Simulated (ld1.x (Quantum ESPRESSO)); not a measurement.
**Pt: generating and testing a TM potential**

Task: generate the file, and judge it by its errors in other configurations, its logarithmic derivatives, its ghosts and its cutoff.

Program: ld1.x (Quantum ESPRESSO) 7.5. Reference atom: PBE, scalar-relativistic, spherical and spin-unpolarised. All values are calculated.

## Step 1: The design

Typed settings, in words:

| Item | Value |
| --- | --- |
| element | platinum (Pt, Z = 78) |
| type | norm-conserving Troullier–Martins (Kleinman–Bylander form) |
| frozen core | [Kr] 4d10 |
| valence charge | 32 |
| reference configuration | 4f14 5s2 5p6 5d9 6s1 6p0 |
| partial waves | 5s (bound): rc 1.65 bohr; 5p (bound): rc 1.35 bohr; 4f (bound): rc 0.75 bohr; 5d (bound): rc 1.85 bohr |
| occupied shells without a wave | 6s |
| local potential | the d channel |
| core correction | not asked for |

The nodes and maxima of the atom's own shells, from an earlier all-electron run, set the scale for the radii.

All-electron outer shells of the reference configuration (PBE, scalar-relativistic, ld1.x):

```json
{"shell": "4p", "level (eV)": "-519.93", "outermost node (bohr)": "0.22", "outermost maximum (bohr)": "0.41"}
{"shell": "4d", "level (eV)": "-306.83", "outermost node (bohr)": "0.20", "outermost maximum (bohr)": "0.42"}
{"shell": "5s", "level (eV)": "-101.82", "outermost node (bohr)": "0.49", "outermost maximum (bohr)": "0.87"}
{"shell": "4f", "level (eV)": "-70.08", "outermost node (bohr)": "–", "outermost maximum (bohr)": "0.38"}
{"shell": "5p", "level (eV)": "-56.02", "outermost node (bohr)": "0.53", "outermost maximum (bohr)": "0.98"}
{"shell": "5d", "level (eV)": "-6.14", "outermost node (bohr)": "0.57", "outermost maximum (bohr)": "1.26"}
{"shell": "6s", "level (eV)": "-5.66", "outermost node (bohr)": "1.14", "outermost maximum (bohr)": "2.38"}
{"shell": "6p", "level (eV)": "-0.84", "outermost node (bohr)": "1.36", "outermost maximum (bohr)": "3.69"}
```

## Step 2: The generation run

Contents of Pt.in:

```
 &input
   title='Pt', zed=78., rel=1, dft='PBE', iswitch=3,
   config='[Xe] 4f14 5d9 6s1 6p0',
   nld=4, rlderiv=2.00, eminld=-9.0, emaxld=5.0, deld=0.04
 /
 &inputp
   pseudotype=2, tm=.true., lloc=2,
   nlcc=.false.,
   file_pseudopw='Pt.UPF', file_wfcaegen='ae.wfc', file_wfcncgen='nc.wfc', file_beta='beta', file_chi='chi'
 /
4
5S  1  0   2.00   0.00  1.65  1.65  0.0
5P  2  1   6.00   0.00  1.35  1.35  0.0
4F  4  3  14.00   0.00  0.75  0.75  0.0
5D  3  2   9.00   0.00  1.85  1.85  0.0
 &test
   configts(1)='4f14 5s2 5p6 5d9 6s1 6p0'
 /
```

Launch:

```console
$ ld1.x < Pt.in > Pt.out
```

Output in Pt.out (without the banner and most projector matrices):

```text
     Program LD1 v.7.5
     --------------------------- All-electron run ----------------------------

     Pt
     scalar relativistic calculation

     atomic number is 78.00
     dft =PBE   lsd =0 sic =0 latt =0  beta=0.20 tr2=1.0E-14
     Exchange-correlation= PBE
                           (   1   4   3   4   0   0   0)
     mesh =1277 r(mesh) =  98.81913 a.u. xmin = -7.00 dx = 0.01250
     1 Ry =  13.60569312 eV, c = 137.03599908

     n l     nl                  e(Ry)          e(Ha)          e(eV)
     1 0     1S 1( 2.00)     -5765.1789     -2882.5894    -78439.2542
     2 0     2S 1( 2.00)     -1012.7710      -506.3855    -13779.4512
     2 1     2P 1( 6.00)      -877.5779      -438.7889    -11940.0552
     3 0     3S 1( 2.00)      -237.8928      -118.9464     -3236.6959
     3 1     3P 1( 6.00)      -198.5305       -99.2653     -2701.1453
     4 0     4S 1( 2.00)       -51.1201       -25.5601      -695.5248
     4 1     4P 1( 6.00)       -38.2145       -19.1072      -519.9347
     3 2     3D 1(10.00)      -155.8883       -77.9441     -2120.9682
     5 0     5S 1( 2.00)        -7.4835        -3.7418      -101.8186
     5 1     5P 1( 6.00)        -4.1173        -2.0586       -56.0182
     4 2     4D 1(10.00)       -22.5518       -11.2759      -306.8335
     4 3     4F 1(14.00)        -5.1506        -2.5753       -70.0775
     5 2     5D 1( 9.00)        -0.4514        -0.2257        -6.1410
     6 0     6S 1( 1.00)        -0.4159        -0.2080        -5.6590
     6 1     6P 1( 0.00)        -0.0618        -0.0309        -0.8404

     final scf error:  8.4E-15 reached in  33 iterations

     Etot =  -36827.040744 Ry,  -18413.520372 Ha, -501057.414987 eV

     Ekin =   41083.472486 Ry,   20541.736243 Ha,  558969.119073 eV
     Encl =  -91527.342179 Ry,  -45763.671089 Ha,-1245292.930048 eV
     Eh   =   14325.193858 Ry,    7162.596929 Ha,  194904.191556 eV
     Exc  =    -708.364909 Ry,    -354.182454 Ha,   -9637.795568 eV

     normalization and overlap integrals

     s(1S/1S) =  1.000000  <r> =   0.0171  <r2> =    0.0004  r(max) =   0.0106
     s(2S/2S) =  1.000000  <r> =   0.0723  <r2> =    0.0062  r(max) =   0.0612
     s(2P/2P) =  1.000000  <r> =   0.0652  <r2> =    0.0052  r(max) =   0.0507
     s(3S/3S) =  1.000000  <r> =   0.1871  <r2> =    0.0400  r(max) =   0.1726
     s(3P/3P) =  1.000000  <r> =   0.1882  <r2> =    0.0411  r(max) =   0.1726
     s(4S/4S) =  1.000000  <r> =   0.4150  <r2> =    0.1944  r(max) =   0.3890
     s(4P/4P) =  1.000000  <r> =   0.4419  <r2> =    0.2219  r(max) =   0.4089
     s(3D/3D) =  1.000000  <r> =   0.1704  <r2> =    0.0340  r(max) =   0.1396
     s(5S/5S) =  1.000000  <r> =   0.9525  <r2> =    1.0184  r(max) =   0.8657
     s(5P/5P) =  1.000000  <r> =   1.1047  <r2> =    1.3824  r(max) =   0.9810
     s(4D/4D) =  1.000000  <r> =   0.4682  <r2> =    0.2534  r(max) =   0.4193
     s(4F/4F) =  1.000000  <r> =   0.5162  <r2> =    0.3247  r(max) =   0.3842
     s(5D/5D) =  1.000000  <r> =   1.6991  <r2> =    3.5189  r(max) =   1.2596
     s(6S/6S) =  1.000000  <r> =   2.9330  <r2> =    9.9362  r(max) =   2.3828
     s(6P/6P) =  1.000000  <r> =   5.0579  <r2> =   31.0052  r(max) =   3.6906

     ------------------------ End of All-electron run ------------------------

     --------------------- Generating NC pseudopotential ---------------------

      Generating local pot.: lloc=2, matching radius rcloc =   1.8500

      Wfc   5S  rcut= 1.638  Using Troullier-Martins method

      Wfc   5P  rcut= 1.341  Using Troullier-Martins method

      Wfc   4F  rcut= 0.754  Using Troullier-Martins method

     ------------------- End of pseudopotential generation -------------------

     [... the all-electron block is printed once more ...]


     Computing logarithmic derivative in   1.98786

       Warning: n=4, l=3 expected 0 nodes, found 1
       Setting wfc to zero for this iteration
       (This warning will only be printed once per wavefunction)

     Computing logarithmic derivative in   1.98786
     Computing the partial wave expansion
     R is outside the sphere for l=    0 j= 0.00
     R is outside the sphere for l=    1 j= 0.00
       no projector for channel:   2
     R is outside the sphere for l=    3 j= 0.00

     ---------------------- Testing the pseudopotential ----------------------

     Pt
     scalar relativistic calculation

     atomic number is 78.00   valence charge is 32.00
     dft =PBE   lsd =0 sic =0 latt =0  beta=0.20 tr2=1.0E-14
     mesh =1277 r(mesh) =  98.81913 xmin = -7.00 dx = 0.01250

     n l     nl             e AE (Ry)        e PS (Ry)    De AE-PS (Ry)
     4 3     4F   1(14.00)       -5.15060       -5.15064        0.00004
     1 0     5S   1( 2.00)       -7.48353       -7.48352       -0.00001
     2 1     5P   1( 6.00)       -4.11726       -4.11730        0.00004
     3 2     5D   1( 9.00)       -0.45135       -0.45136        0.00000
     2 0     6S   1( 1.00)       -0.41593       -0.39696       -0.01897  !
     3 1     6P   1( 0.00)       -0.06177       -0.05725       -0.00452

     eps = 3.5E-16  iter = 30

     Etot =  -36827.040744 Ry,  -18413.520372 Ha, -501057.414987 eV
     Etotps = -1051.293877 Ry,    -525.646939 Ha,  -14303.581876 eV

     Ekin =    1172.020148 Ry,     586.010074 Ha,   15946.146474 eV
     Encl =   -2140.278803 Ry,   -1070.139402 Ha,  -29119.976593 eV
     Ehrt =     957.424181 Ry,     478.712091 Ha,   13026.419596 eV
     Ecxc =     -72.970327 Ry,     -36.485164 Ha,    -992.811878 eV
     Epseu=    -967.489077 Ry,    -483.744538 Ha,  -13163.359475 eV

     ---------------------- End of pseudopotential test ----------------------
```

Wall time 4.3 s (1 thread, shared host). This counts the later configuration tests of the new file too.

All-electron and pseudo partial waves u(r) = r·R(r), from the program's wave files:

```csv
r (bohr),5d AE,5d PS
0.093,0.2557,0.0018
0.185,0.0485,0.0139
0.278,-0.2980,0.0449
0.370,-0.3911,0.0990
0.463,-0.2671,0.1781
0.555,-0.0473,0.2761
0.648,0.1891,0.3875
0.740,0.3958,0.4998
0.833,0.5618,0.6055
0.925,0.6819,0.6940
1.018,0.7633,0.7622
1.110,0.8109,0.8067
1.203,0.8331,0.8296
1.295,0.8356,0.8338
1.388,0.8240,0.8233
1.480,0.8026,0.8025
1.573,0.7743,0.7743
1.665,0.7421,0.7421
1.758,0.7071,0.7071
1.850,0.6714,0.6714
1.943,0.6351,0.6351
2.035,0.5997,0.5997
2.128,0.5648,0.5648
2.220,0.5315,0.5315
2.313,0.4992,0.4992
2.405,0.4688,0.4688
```

(Part 1 of 2 ends here.)
